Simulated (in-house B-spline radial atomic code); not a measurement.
# Rn⁷¹⁺: RPA and G0W0 on different mean-field starts

G0W0 and RPA are one-shot methods. How much does the choice of start matter for Rn⁷¹⁺?

Method: RPA, second order, AC-SOSEX and G0W0 (contour deformation) on a scalar-relativistic mean field, all electrons; no spin-orbit coupling, Breit or QED terms, no two-electron picture change. Code: an in-house B-spline radial atomic code, version 1.

### Step 1. The atom as given

* element: radon (Z = 86)
* charge: +71
* electrons: 15
* configuration: [Ne] 3s2 3p3
* Hamiltonian: scalar-relativistic (spin-free one-electron X2C), finite nucleus
* starts: Hartree-Fock, PBE, LC-ωPBE, TPSS

The outer shells:

Rn71+
```
[Ne] core
3s [↑↓]
3p [↑ ][↑ ][↑ ]
```

### Step 2. Run with the Hartree-Fock start

Input settings:

```ini
Z = 86
electrons = 15.0
configuration = [Ne] 3s2 3p3
hamiltonian = x2c
method = hf
lmax = 9
rms_radius = 5.6915
spin_polarised = True
box_radius = 1.62
intervals = 59
```

The run is started by

```sh
$ python run_gw.py task.json out
```

The settings of every run stand in task.json; they run in order.

The program writes no log. Results of the run, from its result record (rounded, main fields):

```text
{
  "status": "converged",
  "energies [hartree]": {
    "mean_field": -17258.07577,
    "exx_total": -17258.07577,
    "exchange": -203.4991938,
    "rpa": -1.3645979,
    "rpa_summed": -1.3572041,
    "direct_second_order": -1.4127322,
    "second_order_exchange": 0.51624551,
    "sosex": 0.50313104
  },
  "rpa_by_multipole [hartree]": [-0.276334, -0.6849, -0.202751, -0.115936, -0.039547, -0.0180854, -0.00952031, -0.00550998, -0.00340657, -0.00104108, -0.000172925],
  "polarisability [bohr^3: independent particles, RPA]": [0.00140549, 0.00115696],
  "gap [hartree]": 28.16133,
  "levels [hartree]": [
    {"name": "3p up", "occ": 1, "e": -329.5566, "sx": -10.25696, "vxc": -10.25696, "sc": -0.05309862, "z": 0.9966943, "qp": -329.6106, "tail": -0.000888111},
    {"name": "3s down", "occ": 1, "e": -354.7642, "sx": -8.299133, "vxc": -8.299133, "sc": -0.2407449, "z": 0.9969892, "qp": -355.0058, "tail": -0.0008020854},
    {"name": "2p down", "occ": 1, "e": -792.7358, "sx": -23.64472, "vxc": -23.64472, "sc": 0.2303614, "z": 0.9983851, "qp": -792.5066, "tail": -0.001226839},
    {"name": "3p down", "occ": 0, "e": -322.4133, "sx": -3.08471, "vxc": -3.08471, "sc": -0.187292, "z": 0.9964677, "qp": -322.6015, "tail": -0.0008859944}
  ]
}
```

It took 2.3 s on 1 thread, shared host.

In the record, exx_total is the Hartree-Fock functional on the start's orbitals, rpa_summed the RPA energy up to lmax and rpa the same with the tail beyond it, gap the smallest same-spin excitation energy of the start. For a level, e is the start's value, sx and sc the exchange and correlation self-energies, vxc the start's own term, z the quasi-particle weight, and qp = e + sx − vxc + sc + tail. Deeper levels of weight under 0.85 meet poles of the self-energy and are not shown.

Highest level 3p↑: -8967.693 eV in the start, -8969.162 eV after G0W0, weight 1.00.

The largest part of the RPA energy comes from multipole 1 (50 % of the sum).

### Step 3. Run with the PBE start

The settings differ from step 2 so:

```diff
@@ -4,3 +4,3 @@
 hamiltonian = x2c
-method = hf
+method = pbe,pbe
 lmax = 9
```

Result record:

```text
{
  "status": "converged",
  "energies [hartree]": {
    "mean_field": -17260.82921,
    "exx_total": -17258.05522,
    "exchange": -203.4815837,
    "rpa": -1.4334968,
    "rpa_summed": -1.4260858,
    "direct_second_order": -1.4960609,
    "second_order_exchange": 0.54842401,
    "sosex": 0.53114695
  },
  "rpa_by_multipole [hartree]": [-0.281352, -0.738808, -0.20831, -0.119795, -0.0399059, -0.0181937, -0.00956136, -0.00552804, -0.00341541, -0.00104345, -0.000173267],
  "polarisability [bohr^3: independent particles, RPA]": [0.00169397, 0.00134004],
  "gap [hartree]": 22.2479,
  "levels [hartree]": [
    {"name": "3p up", "occ": 1, "e": -326.7905, "sx": -10.28205, "vxc": -7.51816, "sc": -0.05419214, "z": 0.9956389, "qp": -329.6095, "tail": -0.0008902514},
    {"name": "3s down", "occ": 1, "e": -352.7216, "sx": -8.34313, "vxc": -6.301024, "sc": -0.2617786, "z": 0.9962399, "qp": -355.0263, "tail": -0.000804112},
    {"name": "2p down", "occ": 1, "e": -785.1152, "sx": -23.64024, "vxc": -16.0248, "sc": 0.2499505, "z": 0.9965328, "qp": -792.4819, "tail": -0.001224201},
    {"name": "3p down", "occ": 0, "e": -325.153, "sx": -3.120993, "vxc": -5.874323, "sc": -0.2082436, "z": 0.9952896, "qp": -322.6088, "tail": -0.0008902614}
  ]
}
```

It took 2.4 s on 1 thread, shared host.

The 3p↑ level moves from -8892.424 to -8969.132 eV (weight 1.00).

### Step 4. Run with the LC-ωPBE start

The settings differ from step 3 so:

```diff
@@ -4,3 +4,3 @@
 hamiltonian = x2c
-method = pbe,pbe
+method = lc_wpbe
 lmax = 9
```

Result record:

```text
{
  "status": "converged",
  "energies [hartree]": {
    "mean_field": -17261.11498,
    "exx_total": -17258.05477,
    "exchange": -203.4831437,
    "rpa": -1.4276429,
    "rpa_summed": -1.4202326,
    "direct_second_order": -1.4886846,
    "second_order_exchange": 0.5455354,
    "sosex": 0.52870138
  },
  "rpa_by_multipole [hartree]": [-0.281218, -0.733776, -0.207952, -0.119489, -0.0398894, -0.018189, -0.00955964, -0.00552728, -0.00341503, -0.00104334, -0.000173251],
  "polarisability [bohr^3: independent particles, RPA]": [0.00166386, 0.00132149],
  "gap [hartree]": 22.71131,
  "levels [hartree]": [
    {"name": "3p up", "occ": 1, "e": -327.0, "sx": -10.28107, "vxc": -7.726301, "sc": -0.05390214, "z": 0.9957401, "qp": -329.6096, "tail": -0.0008901211},
    {"name": "3s down", "occ": 1, "e": -352.9924, "sx": -8.345321, "vxc": -6.573207, "sc": -0.2599934, "z": 0.996309, "qp": -355.0253, "tail": -0.0008040676},
    {"name": "2p down", "occ": 1, "e": -785.3051, "sx": -23.63867, "vxc": -16.21155, "sc": 0.2468116, "z": 0.9889191, "qp": -792.4866, "tail": -0.001214513},
    {"name": "3p down", "occ": 0, "e": -324.9643, "sx": -3.12195, "vxc": -5.686337, "sc": -0.2068755, "z": 0.9953988, "qp": -322.6076, "tail": -0.0008902205}
  ]
}
```

It took 2.7 s on 1 thread, shared host.

The 3p↑ level moves from -8898.124 to -8969.133 eV (weight 1.00).

### Step 5. Run with the TPSS start

The settings differ from step 4 so:

```diff
@@ -4,3 +4,3 @@
 hamiltonian = x2c
-method = lc_wpbe
+method = tpss,tpss
 lmax = 9
```

Result record:

```text
{
  "status": "converged",
  "energies [hartree]": {
    "mean_field": -17261.061,
    "exx_total": -17258.063,
    "exchange": -203.4895721,
    "rpa": -1.4309361,
    "rpa_summed": -1.4235342,
    "direct_second_order": -1.4930515,
    "second_order_exchange": 0.54724254,
    "sosex": 0.5300941
  },
  "rpa_by_multipole [hartree]": [-0.28091, -0.737226, -0.20805, -0.119613, -0.0398637, -0.0181736, -0.00955042, -0.00552151, -0.00341126, -0.0010422, -0.000173043],
  "polarisability [bohr^3: independent particles, RPA]": [0.00168617, 0.00133533],
  "gap [hartree]": 22.40607,
  "levels [hartree]": [
    {"name": "3p up", "occ": 1, "e": -326.8619, "sx": -10.27987, "vxc": -7.586944, "sc": -0.05429424, "z": 0.9956759, "qp": -329.61, "tail": -0.0008888344},
    {"name": "3s down", "occ": 1, "e": -352.7248, "sx": -8.338111, "vxc": -6.299184, "sc": -0.2612539, "z": 0.996262, "qp": -355.0258, "tail": -0.0008030852},
    {"name": "2p down", "occ": 1, "e": -785.3165, "sx": -23.64081, "vxc": -16.22595, "sc": 0.2485747, "z": 0.9959089, "qp": -792.4841, "tail": -0.001221855},
    {"name": "3p down", "occ": 0, "e": -325.0789, "sx": -3.118669, "vxc": -5.79624, "sc": -0.2072384, "z": 0.9953321, "qp": -322.6095, "tail": -0.0008891032}
  ]
}
```

It took 2.2 s on 1 thread, shared host.

The 3p↑ level moves from -8894.366 to -8969.146 eV (weight 1.00).

### Step 6. Comparison

```csv
start,level,mean field (eV),G0W0 (eV),weight,RPA (hartree),RPA+SOSEX (hartree),"α, direct RPA (bohr³)",time,miss (eV)
Hartree-Fock,3p↑,-8967.693,-8969.162,0.997,-1.36460,-0.86147,0.001157,2.3 s,+259
PBE,3p↑,-8892.424,-8969.132,0.996,-1.43350,-0.90235,0.001340,2.4 s,+259
LC-ωPBE,3p↑,-8898.124,-8969.133,0.996,-1.42764,-0.89894,0.001321,2.7 s,+259
TPSS,3p↑,-8894.366,-8969.146,0.996,-1.43094,-0.90084,0.001335,2.2 s,+259
```

The miss is the G0W0 removal energy (the level with its sign changed) less the tabulated theoretical ionisation energy, 8710.0 ± 60 eV. Times are single runs on a shared host.

### Step 7. Results

| quantity | value |
| --- | --- |
| highest level, mean field (range over the runs) | -8967.693 to -8892.424 eV |
| highest level, G0W0 (range over the runs) | -8969.162 to -8969.132 eV |
| RPA correlation energy | -1.433 to -1.365 hartree |
| RPA+SOSEX | -0.9023 to -0.8615 hartree |
| tabulated theoretical ionisation energy (3p shell) | 8710.0 ± 60 eV (NIST Atomic Spectra Database, ionization energies) |
| G0W0 removal energy less that value | +259 eV |

What this shows: The starts spread the highest level over 75.3 eV; after G0W0 0.030 eV remain, 0.040 % of that. On the semilocal starts the correction is downwards, 75 to 77 eV, since their self-interaction lifts occupied levels. The RPA energy is largest in size on PBE and smallest on Hartree-Fock, 4.8 % apart; over the runs it loosely follows the gap of the start, as smaller excitation energies give more correlation. The tabulated theoretical ionisation energy is 8710.0 ± 60 eV. G0W0 is off by about +259 eV (+3.0 %) in every run shown, whatever the start. Spin-orbit coupling is left out: in so heavy and highly charged an ion the half-filled shell is really jj-coupled, so the high-spin state computed here is a model and the comparison is rough. Read as a removal energy, the bare PBE level is off by +182 eV (+2.1 %), nearer than G0W0, but by cancellation: self-interaction lowers its value while this Hamiltonian leaves the G0W0 value too high. Spin-orbit coupling, which splits the 3p shell strongly in so heavy an element, is left out.
